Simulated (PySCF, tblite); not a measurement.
# C₅H₇F₃OSe: geometry, infrared bands and NMR shifts

What infrared bands and NMR shifts should C₅H₇F₃OSe (`FC(F)(F)[C@@H]1COCC[Se]1`) show?

Computed with tblite 0.8.0 and PySCF 2.14.0, with density-fitted response routines of our own, on a single molecule in the gas phase. Atoms are numbered from 0 throughout.

## (1) Starting geometry

17 atoms, charge 0, multiplicity 1; geometry from: force field or distance geometry start.

Bonds of the start (Å): F0–C1 1.40, C1–F2 1.37, C1–F3 1.40, C1–C4 1.49, C4–C5 1.52, C5–O6 1.37, O6–C7 1.37, C7–C8 1.53, C8–Se9 1.96, Se9–C4 1.95, C4–H10 1.10, C5–H11 1.12, C5–H12 1.11, C7–H13 1.11, C7–H14 1.12, C8–H15 1.12, C8–H16 1.09.

## (2) Relaxing the molecule with GFN2-xTB

The job: settings as JSON, then the geometry in Å.

```
{"job": {"kind": "relax", "xc": "GFN2-xTB", "basis": "xTB"}, "charge": 0, "multiplicity": 1}
F      3.140000    -0.802800     0.277200
C      2.392300     0.291200    -0.177600
F      2.495200     0.356000    -1.540200
F      2.955800     1.420200     0.417300
C      1.007600     0.151400     0.355400
C      0.275200    -1.100200    -0.099600
O     -0.971700    -1.131500     0.476400
C     -1.943400    -0.406300    -0.158600
C     -1.903500     1.071100     0.220500
Se    -0.095800     1.631300    -0.277200
H      0.951800     0.153100     1.457600
H      0.871500    -1.957100     0.301800
H      0.255200    -1.177500    -1.202400
H     -2.938500    -0.792200     0.152500
H     -1.912800    -0.477300    -1.271600
H     -1.906800     1.124700     1.337400
H     -2.679300     1.657900    -0.278900
```

Run with:

```bash
OMP_NUM_THREADS=1 python probes_run.py task.json out
```

The driver reads the jobs from task.json and runs them one after another.

The log of the run:

```text
step      E/eV     max force
  0    -971.40693    2.232
  1    -971.71783    1.347
  2    -971.85375    0.883
  3    -971.91398    0.573
  4    -971.95230    0.419
  5    -971.96629    0.346
  6    -971.97968    0.231
  7    -971.98746    0.218
  8    -971.99325    0.181
  9    -971.99750    0.213
 10    -972.00131    0.148
 11    -972.00422    0.112
 12    -972.00644    0.110
 13    -972.00831    0.097
 14    -972.01008    0.079
 15    -972.01161    0.082
 16    -972.01281    0.084
 17    -972.01371    0.076
 18    -972.01444    0.063
 19    -972.01506    0.053
 20    -972.01557    0.049
 21    -972.01596    0.049
 22    -972.01623    0.041
 23    -972.01643    0.031
 24    -972.01661    0.031
 25    -972.01681    0.037
 26    -972.01709    0.060
 27    -972.01744    0.070
 28    -972.01783    0.053
 29    -972.01822    0.048
 30    -972.01862    0.047
 31    -972.01906    0.066
 32    -972.01952    0.063
 33    -972.01994    0.051
 34    -972.02027    0.046
 35    -972.02050    0.041
 36    -972.02063    0.034
 37    -972.02070    0.017
 38    -972.02076    0.021
 39    -972.02082    0.025
 40    -972.02091    0.035
 41    -972.02100    0.028
 42    -972.02107    0.015
 43    -972.02111    0.014
 44    -972.02115    0.016
 45    -972.02119    0.016
 46    -972.02124    0.019
 47    -972.02129    0.019
 48    -972.02135    0.023
 49    -972.02142    0.031
 50    -972.02151    0.029
 51    -972.02161    0.028
 52    -972.02169    0.023
 53    -972.02176    0.023
 54    -972.02184    0.021
 55    -972.02191    0.026
 56    -972.02198    0.020
 57    -972.02202    0.015
 58    -972.02206    0.014
 59    -972.02209    0.018
 60    -972.02212    0.016
 61    -972.02214    0.011
 62    -972.02215    0.009
```

Step by step: (not every step is listed)

```
step  energy from step 0 (eV)  largest force (eV/Å)
   0                   0.0000                2.2320
   1                  -0.3109                1.3474
   2                  -0.4468                0.8829
   3                  -0.5071                0.5729
   4                  -0.5454                0.4189
   5                  -0.5594                0.3461
   6                  -0.5728                0.2308
   7                  -0.5805                0.2180
   8                  -0.5863                0.1813
  12                  -0.5995                0.1098
  16                  -0.6059                0.0841
  20                  -0.6086                0.0493
  24                  -0.6097                0.0312
  28                  -0.6109                0.0529
  32                  -0.6126                0.0631
  36                  -0.6137                0.0340
  40                  -0.6140                0.0349
  44                  -0.6142                0.0157
  48                  -0.6144                0.0229
  52                  -0.6148                0.0232
  56                  -0.6150                0.0199
  57                  -0.6151                0.0148
  58                  -0.6151                0.0137
  59                  -0.6152                0.0179
  60                  -0.6152                0.0164
  61                  -0.6152                0.0108
  62                  -0.6152                0.0095
```

Close pairs (by a distance rule), those that changed most:

```
  bond  before (Å)  after (Å)  change (Å)
 F0–C1       1.401      1.343      -0.058
 C1–F3       1.395      1.340      -0.055
 O6–C7       1.369      1.411      +0.042
C4–Se9       1.951      1.983      +0.032
 C1–F2       1.368      1.340      -0.028
C8–H15       1.118      1.091      -0.027
 C5–O6       1.374      1.400      +0.026
C5–H11       1.118      1.095      -0.024
```

The end geometry stands in the next job.

## (3) Vibrational analysis with GFN2-xTB

The job: settings as JSON, then the geometry in Å.

```
{"job": {"kind": "ir", "xc": "GFN2-xTB", "basis": "xTB"}, "charge": 0, "multiplicity": 1}
F      3.127513    -0.677991     0.391798
C      2.343099     0.291091    -0.106663
F      2.447342     0.216237    -1.440376
F      2.895014     1.456928     0.256021
C      0.916013     0.176699     0.363141
C      0.274515    -1.127983    -0.115775
O     -1.027572    -1.303784     0.368308
C     -1.967359    -0.412793    -0.191295
C     -1.782515     1.026247     0.266982
Se    -0.056114     1.742123    -0.369390
H      0.900545     0.239414     1.456610
H      0.850453    -1.978440     0.262838
H      0.285848    -1.151413    -1.217285
H     -2.940957    -0.781101     0.143244
H     -1.924513    -0.462646    -1.289638
H     -1.787868     1.091816     1.356092
H     -2.560441     1.667627    -0.144520
```

The log of the run:

```text
mode    cm-1     km/mol
  1      42.9      0.06
  2      77.6      0.64
  3     114.1      1.73
  4     174.3      8.18
  5     212.4      1.64
  6     223.6      1.08
  7     282.7      5.72
  8     335.2      1.82
  9     385.4     16.26
 10     391.6      2.10
 11     461.6      4.29
 12     501.6      9.42
 13     517.8      3.70
 14     549.1      5.12
 15     617.6     31.68
 16     638.2     14.66
 17     814.4      5.14
 18     861.8     21.14
 19     916.6     21.90
 20     952.7      3.49
 21    1003.6      1.81
 22    1018.7     66.32
 23    1031.7    231.62
 24    1049.1     37.42
 25    1070.1    166.82
 26    1100.8     84.31
 27    1129.0     18.86
 28    1149.9     28.39
 29    1170.5    106.95
 30    1197.6     39.54
 31    1231.0     10.29
 32    1245.2    118.00
 33    1282.0     20.69
 34    1327.2      6.68
 35    1345.2     15.70
 36    1408.0      6.55
 37    1443.4      1.18
 38    1448.6      7.32
 39    2868.3     36.39
 40    2873.7     27.98
 41    2927.6      8.55
 42    2959.8     14.41
 43    2964.8     20.38
 44    2970.2     14.41
 45    2999.8     11.20
```

Which atoms move in the most intense modes:

```
cm⁻¹  km/mol                                  atoms
1019    66.3     C7 13 %, C5 12 %, O6 12 %, C1 12 %
1032   231.6             C1 41 %, H10 20 %, F0 12 %
1049    37.4     C5 21 %, C4 20 %, C1 15 %, C7 12 %
1070   166.8              C1 50 %, C4 12 %, C5 11 %
1101    84.3              O6 25 %, C7 18 %, C5 15 %
1170   107.0                      C1 44 %, H10 24 %
1198    39.5  H15 22 %, H10 11 %, H16 11 %, C1 10 %
1245   118.0   H10 26 %, C4 20 %, C1 14 %, H11 14 %
```

## (4) Shielding tensors: PBE0/pcSseg-1

Same as in step 3 but for these lines:

```diff
@@ -1,2 +1,2 @@
-{"job": {"kind": "ir", "xc": "GFN2-xTB", "basis": "xTB"}, "charge": 0, "multiplicity": 1}
+{"job": {"kind": "nmr", "xc": "PBE0", "basis": "pcSseg-1"}, "charge": 0, "multiplicity": 1}
 F      3.127513    -0.677991     0.391798
```

Level: GIAO PBE0/pcSseg-1 NMR shielding, non-relativistic, gas phase.

The log of the run:

```text
coarse grid: 71616 points
cycle   1  E = -2969.6928289122  dE =  5.945e-01  |g| = 1.188e+00  |ddm| = 3.868e+00
cycle   2  E = -2969.4923252716  dE =  2.005e-01  |g| = 1.571e+00  |ddm| = 1.595e+00
cycle   3  E = -2969.8652895924  dE = -3.730e-01  |g| = 1.979e-01  |ddm| = 1.161e+00
cycle   4  E = -2969.8707359828  dE = -5.446e-03  |g| = 6.783e-02  |ddm| = 1.756e-01
cycle   5  E = -2969.8714767421  dE = -7.408e-04  |g| = 1.850e-02  |ddm| = 6.651e-02
cycle   6  E = -2969.8715516857  dE = -7.494e-05  |g| = 2.553e-03  |ddm| = 1.801e-02
cycle   7  E = -2969.8715527649  dE = -1.079e-06  |g| = 9.590e-04  |ddm| = 2.900e-03
final grid: 152744 points
cycle   8  E = -2969.8715965030  dE =  1.285e-07  |g| = 1.280e-03  |ddm| = 2.462e-03
cycle   9  E = -2969.8715960745  dE =  4.285e-07  |g| = 1.879e-03  |ddm| = 2.659e-03
cycle  10  E = -2969.8715968818  dE = -8.073e-07  |g| = 1.166e-04  |ddm| = 1.632e-03
cycle  11  E = -2969.8715968841  dE = -2.272e-09  |g| = 1.257e-05  |ddm| = 1.055e-04
cycle  12  E = -2969.8715968841  dE = -3.183e-11  |g| = 4.634e-06  |ddm| = 1.541e-05
converged SCF energy = -2969.8715968841

GIAO shielding tensors (ppm)
atom      isotropic    diamagn.    paramagn.     s11        s22        s33       span
  0 F      260.066     471.772    -211.706    166.426    267.215    346.558    180.132
  1 C       52.780     243.953    -191.172     46.258     52.954     59.129     12.871
  2 F      259.991     474.503    -214.512    173.558    266.923    339.492    165.934
  3 F      248.836     471.996    -223.160    162.271    247.179    337.057    174.785
  4 C      140.603     251.072    -110.469    128.784    134.155    158.869     30.085
  5 C      114.393     243.541    -129.149     93.074    105.537    144.568     51.495
  6 O      292.116     394.673    -102.557    238.876    296.409    341.063    102.187
  7 C      113.633     242.758    -129.124     92.873    106.285    141.742     48.869
  8 C      155.137     249.093     -93.956    147.507    154.353    163.551     16.044
  9 Se    1486.314    2997.794   -1511.480    994.042   1634.258   1830.642    836.601
 10 H       28.085      30.916      -2.831     24.416     26.310     33.529      9.113
 11 H       27.074      28.903      -1.829     21.261     28.360     31.600     10.339
 12 H       27.842      29.601      -1.758     22.976     29.001     31.551      8.575
 13 H       27.288      27.454      -0.166     22.141     26.339     33.384     11.243
 14 H       28.025      28.697      -0.672     23.559     26.998     33.519      9.960
 15 H       28.588      29.788      -1.200     22.787     26.564     36.413     13.626
 16 H       29.623      29.320       0.303     24.222     26.751     37.895     13.672
```

It took 2.8 min on 1 thread of Intel Xeon at 2.50GHz, shared host; peak memory 1 GiB.

Shifts follow as δ = σ(reference) − σ, with reference shieldings (ppm) from runs at the same level and on the same kind of geometry: ¹H TMS 31.72, ¹³C TMS 186.9, ¹⁹F CFCl3 170.9, ¹⁷O H2O 336.1, ⁷⁷Se Me2Se 1758. The references are single molecules in the gas phase, so shifts against H2O, NH3, PH3, H3PO4 or CFCl3 are not on the usual liquid scales and can be off by tens of ppm. Atoms listed in one row are averaged.

```
     atoms                                   environment  σ (ppm)  δ (ppm)
        C1                                    CF3 carbon     52.8    134.1
        C7                           sp3 CH2 bonded to O    113.6     73.3
        C5                           sp3 CH2 bonded to O    114.4     72.5
        C4                           sp3 CH bonded to Se    140.6     46.3
        C8                          sp3 CH2 bonded to Se    155.1     31.8
       H11            hydrogen on an sp3 CH2 bonded to O    27.07     4.64
       H13            hydrogen on an sp3 CH2 bonded to O    27.29     4.43
       H12            hydrogen on an sp3 CH2 bonded to O    27.84     3.87
       H14            hydrogen on an sp3 CH2 bonded to O    28.03     3.69
       H10            hydrogen on an sp3 CH bonded to Se    28.09     3.63
       H15           hydrogen on an sp3 CH2 bonded to Se    28.59     3.13
       H16           hydrogen on an sp3 CH2 bonded to Se    29.62     2.09
F0, F2, F3                       fluorine of a CF3 group    256.3    -85.4
        O6                                  ether oxygen    292.1     44.0
       Se9  selenium bonded to 2 C, in a 6-membered ring     1486      272
```

The run also stored atomic charges by several schemes (e):

```
     atoms  Mulliken    IAO  Hirshfeld  ESP fit
F0, F2, F3     -0.27  -0.28      -0.09    -0.16
        C1      0.87   0.81       0.25     0.53
        C4     -0.48  -0.28      -0.08    -0.58
        C5      0.16  -0.06      -0.01     0.28
        O6     -0.51  -0.39      -0.14    -0.42
        C7      0.08  -0.05       0.00     0.23
        C8     -0.30  -0.38      -0.09    -0.31
       Se9     -0.03   0.13       0.04    -0.05
```

Mayer bond orders: F0–C1 1.00, C1–F2 1.00, C1–F3 1.00, C1–C4 0.97, C4–C5 0.93, C5–O6 0.94, O6–C7 0.94, C7–C8 1.00, C8–Se9 1.01, Se9–C4 0.98.

Ring of atoms C4, C5, O6, C7, C8, Se9: NICS(0) -3.5, NICS(1) -2.1, NICS(1)zz 4.0 ppm (means of both faces).

## (5) Results

```
                                                                 quantity                                         value
                                strongest single infrared mode (GFN2-xTB)                         1032 cm⁻¹, 232 km/mol
                                             zero-point energy (GFN2-xTB)                                 73.3 kcal/mol
                                   ¹³C shifts against TMS (PBE0/pcSseg-1)             134.1, 73.3, 72.5, 46.3, 31.8 ppm
                                    ¹H shifts against TMS (PBE0/pcSseg-1)  4.64, 4.43, 3.87, 3.69, 3.63, 3.13, 2.09 ppm
¹⁹F shifts against CFCl3 (PBE0/pcSseg-1, means over atoms taken as alike)                                     -85.4 ppm
                                   ¹⁷O shifts against H2O (PBE0/pcSseg-1)                                      44.0 ppm
                                ⁷⁷Se shifts against Me2Se (PBE0/pcSseg-1)                                       272 ppm
```

Relaxing lowered the energy by 0.615 eV in 62 steps; the close pair that moved most is F0–C1, from 1.401 to 1.343 Å. No mode is imaginary among the 45: a minimum at this level. The strongest single mode, at 1032 cm⁻¹, is carried by C1, H10, F0. Unscaled tight-binding wavenumbers are off by several per cent, some by more. Its intensities can rank the bands wrongly. At PBE0/pcSseg-1: Shielding is most anisotropic at Se9 (span 837 ppm, paramagnetic term -1511 ppm). Spin-orbit coupling is left out, which matters for shieldings and couplings at and beside the heavy atoms.
